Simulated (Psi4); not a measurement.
# CaCl (SMILES [Cl][Ca]), run twice

Wanted: energy and one-electron properties of CaCl, UM06-L/def2-SVP (sweep point 5).

Program for the calculation: Psi4 1.11.

14 further runs of the same task are left out: 13 that didn't finish, 1 set aside as unsound or not needed.

### 1 The molecule

The species is CaCl (2 atoms), meant as a doublet with charge 0. As SMILES, `[Cl][Ca]`. Geometry: relaxed at PBE0-D4/def2-TZVP.

Bond lengths: Cl1–Ca2 2.430 Å.

### 2 The input as first written

Contents of run.py:

```python
import psi4

psi4.set_memory('1600 MB')
psi4.set_num_threads(1)
psi4.core.set_output_file('cacl.out', False)

geom = psi4.geometry("""
0 2
Cl     0.000000     0.000000    -0.032760
Ca     0.000000     0.000000     2.397140
symmetry c1
""")

psi4.set_options({
    'basis': 'def2-SVP',
    'reference': 'uks',
    'puream': True,
    'scf_type': 'pk',
    'dft_radial_points': 75,
    'dft_spherical_points': 302,
    'maxiter': 100,
})

E, wfn = psi4.energy('m06-l', return_wfn=True)
psi4.oeprop(wfn, 'DIPOLE', 'QUADRUPOLE', 'MULLIKEN_CHARGES', 'LOWDIN_CHARGES', title='M06-L')
print(f'total energy {E:.8f} hartree = {E * 27.211386:.5f} eV')
for k, v in sorted(psi4.core.scalar_variables().items()):
    print(f'{k:45s} {v:18.10f}')
```

Run with:

```sh
$ python run.py
```

cacl.out:

```text
=> Loading Basis Set <=

    Name: DEF2-SVP
    Role: ORBITAL
    Keyword: BASIS

         ---------------------------------------------------------
                                   SCF
                              UKS Reference
                        1 Threads,   1525 MiB Core
         ---------------------------------------------------------

  ==> Geometry <==

    Molecular point group: c1
    Full point group: C_inf_v

    Geometry (in Angstrom), charge = 0, multiplicity = 2:

       Center              X                  Y                   Z               Mass
    ------------   -----------------  -----------------  -----------------  -----------------
         CL           0.000000000000     0.000000000000    -1.295919242230    34.968852682000
         CA           0.000000000000     0.000000000000     1.133980757770    39.962590863000

  Running in c1 symmetry.

  Rotational constants: A = ************  B =      0.15309  C =      0.15309 [cm^-1]
  Rotational constants: A = ************  B =   4589.54335  C =   4589.54335 [MHz]
  Nuclear repulsion =   74.044302904563978

  Charge       = 0
  Multiplicity = 2
  Electrons    = 37
  Nalpha       = 19
  Nbeta        = 18

  ==> Algorithm <==

  SCF Algorithm Type is PK.
  DIIS enabled.
[... 62 lines left out ...]
    Weights Tolerance      =       1.00E-15
[... 45 lines left out ...]
  ==> Iterations <==

                        Total Energy        Delta E     RMS |[F,P]|

   @UKS iter SAD: -1137.24908833372069   -1.13725e+03   0.00000e+00
   @UKS iter   1: -1137.53170434745039   -2.82616e-01   7.64268e-03 DIIS/ADIIS
   @UKS iter   2: -1137.34543552227797    1.86269e-01   1.46372e-02 DIIS/ADIIS
   @UKS iter   3: -1137.59348247407888   -2.48047e-01   1.46379e-03 DIIS/ADIIS
   @UKS iter   4: -1137.59636774928299   -2.88528e-03   5.07783e-04 DIIS/ADIIS
   @UKS iter   5: -1137.59672172174078   -3.53972e-04   1.30574e-04 DIIS/ADIIS
   @UKS iter   6: -1137.59676316145692   -4.14397e-05   5.45517e-05 DIIS
   @UKS iter   7: -1137.59678155780443   -1.83963e-05   6.84146e-05 DIIS
   @UKS iter   8: -1137.59676553683698    1.60210e-05   5.28252e-05 DIIS
   @UKS iter   9: -1137.59674761854239    1.79183e-05   6.14128e-05 DIIS
[... 81 lines of further cycles ...]
   @UKS iter  91: -1137.59677512495296    8.77505e-06   5.53269e-05 DIIS
   @UKS iter  92: -1137.59678129014287   -6.16519e-06   6.71868e-05 DIIS
   @UKS iter  93: -1137.59677446516594    6.82498e-06   5.56092e-05 DIIS
   @UKS iter  94: -1137.59677292967854    1.53549e-06   5.35465e-05 DIIS
   @UKS iter  95: -1137.59677353942493   -6.09746e-07   5.47063e-05 DIIS
   @UKS iter  96: -1137.59677290096374    6.38461e-07   5.46923e-05 DIIS
   @UKS iter  97: -1137.59676451563973    8.38532e-06   4.99087e-05 DIIS
   @UKS iter  98: -1137.59675829603680    6.21960e-06   5.23968e-05 DIIS
   @UKS iter  99: -1137.59676417758669   -5.88155e-06   4.85918e-05 DIIS
   @UKS iter 100: -1137.59677238154518   -8.20396e-06   5.12103e-05 DIIS

PsiException: Could not converge SCF iterations in 100 iterations.

  Failed to converge.
```

On the terminal:

```text
psi4.driver.p4util.exceptions.SCFConvergenceError: Could not converge SCF iterations in 100 iterations.
```

It took 19 s on 1 thread of Intel Xeon at 2.70GHz, shared host; peak memory 0.32 GiB.

### 3 Diagnosis

No converged result was reached.

The log says `psi4.driver.p4util.exceptions.SCFConvergenceError: Could not converge SCF iterations in 100 iterations.`. 

### 4 Try two

run.py: that of step 2 with these lines changed.

```diff
@@ -20,3 +20,5 @@
     'dft_spherical_points': 302,
-    'maxiter': 100,
+    'maxiter': 150,
+    'd_convergence': 1e-06,
+    'orbital_optimizer_package': 'ooo',
 })
```

Run with:

```sh
$ python run.py
```

cacl.out, cut to the lines that bear on the results:

```text
[...]
  Running in c1 symmetry.
[...]
  Nuclear repulsion =   74.044302904563978
[...]
  Multiplicity = 2
[...]
  Nalpha       = 19
  Nbeta        = 18
[...]
    Number of basis functions: 42
[...]
   @UKS iter   1: -1137.53170434744948   -1.13753e+03   7.64268e-03 ADIIS+DIIS
[...]
   @UKS iter  49: -1137.59687260488772   -8.29004e-10   2.60837e-07 Converged
[...]
   @S^2 Observed:                7.519792507E-01
[...]
  @UKS Final Energy: -1137.59687260488704
   => Energetics <=
    Nuclear Repulsion Energy =             74.0443029045639776
    One-Electron Energy =               -1711.7741257943289384
    Two-Electron Energy =                 564.5538343531419514
    DFT Exchange-Correlation Energy =     -64.4208840682638879
    Empirical Dispersion Energy =           0.0000000000000000
    VV10 Nonlocal Energy =                  0.0000000000000000
    Total Energy =                      -1137.5968726048870394
[...]
 Multipole Moments:
 ------------------------------------------------------------------------------------
     Multipole            Electronic (a.u.)      Nuclear  (a.u.)        Total (a.u.)
 ------------------------------------------------------------------------------------
 L = 1.  Multiply by 2.5417464519 to convert [e a0] to [Debye]
 Dipole X            :         -0.0000035            0.0000000           -0.0000035
 Dipole Y            :          0.0000013            0.0000000            0.0000013
 Dipole Z            :          0.4664418            1.2264096            1.6928514
 Magnitude           :                                                    1.6928514
 L = 2.  Multiply by 1.3450342976 to convert [e a0^2] to [Debye ang]
 Quadrupole XX       :        -22.9582406            0.0000000          -22.9582406
 Quadrupole XY       :          0.0000005            0.0000000            0.0000005
[...]
  Mulliken Charges: (a.u.)
   Center  Symbol    Alpha    Beta     Spin     Total
       1    CL     8.73543  8.72680  0.00863 -0.46223
       2    CA    10.26457  9.27320  0.99137  0.46223
   Total alpha = 19.00000, Total beta = 18.00000, Total charge =  0.00000
  Lowdin Charges: (a.u.)
   Center  Symbol    Alpha    Beta     Spin     Total
       1    CL     8.58126  8.56496  0.01629 -0.14622
       2    CA    10.41874  9.43504  0.98371  0.14622
  Total alpha = 19.00000, Total beta = 18.00000, Total charge = -0.00000
```

On the terminal:

```text
total energy -1137.59687260 hartree = -30955.58761 eV
CURRENT ENERGY                                  -1137.5968726049
CURRENT REFERENCE ENERGY                        -1137.5968726049
DFT FUNCTIONAL TOTAL ENERGY                     -1137.5968726049
DFT TOTAL ENERGY                                -1137.5968726049
DFT VV10 ENERGY                                     0.0000000000
DFT XC ENERGY                                     -64.4208840683
GRID ELECTRONS ALPHA                               19.0000012811
GRID ELECTRONS BETA                                18.0000012809
GRID ELECTRONS TOTAL                               37.0000025620
NUCLEAR REPULSION ENERGY                           74.0443029046
ONE-ELECTRON ENERGY                             -1711.7741257943
SCF ITERATION ENERGY                            -1137.5968726049
SCF ITERATIONS                                     49.0000000000
SCF TOTAL ENERGY                                -1137.5968726049
TWO-ELECTRON ENERGY                               564.5538343531
XC GRID RADIAL POINTS                              75.0000000000
XC GRID SPHERICAL POINTS                          302.0000000000
XC GRID TOTAL POINTS                            43808.0000000000
```

Wall time 14 s (1 thread of Intel Xeon at 2.70GHz, shared host); peak memory 0.32 GiB.

Atomic charges (e):

```csv
atom,Löwdin,Mulliken
Cl1,-0.146,-0.462
Ca2,+0.146,+0.462
```

### 5 Results

At UM06-L/def2-SVP (sweep point 5):

```
                          quantity           value
                      total energy  -1137.59687 Eh
                     dipole moment          4.30 D
HOMO energy (highest over α and β)        -3.63 eV
 LUMO energy (lowest over α and β)        -3.49 eV
                              ⟨S²⟩           0.752
```
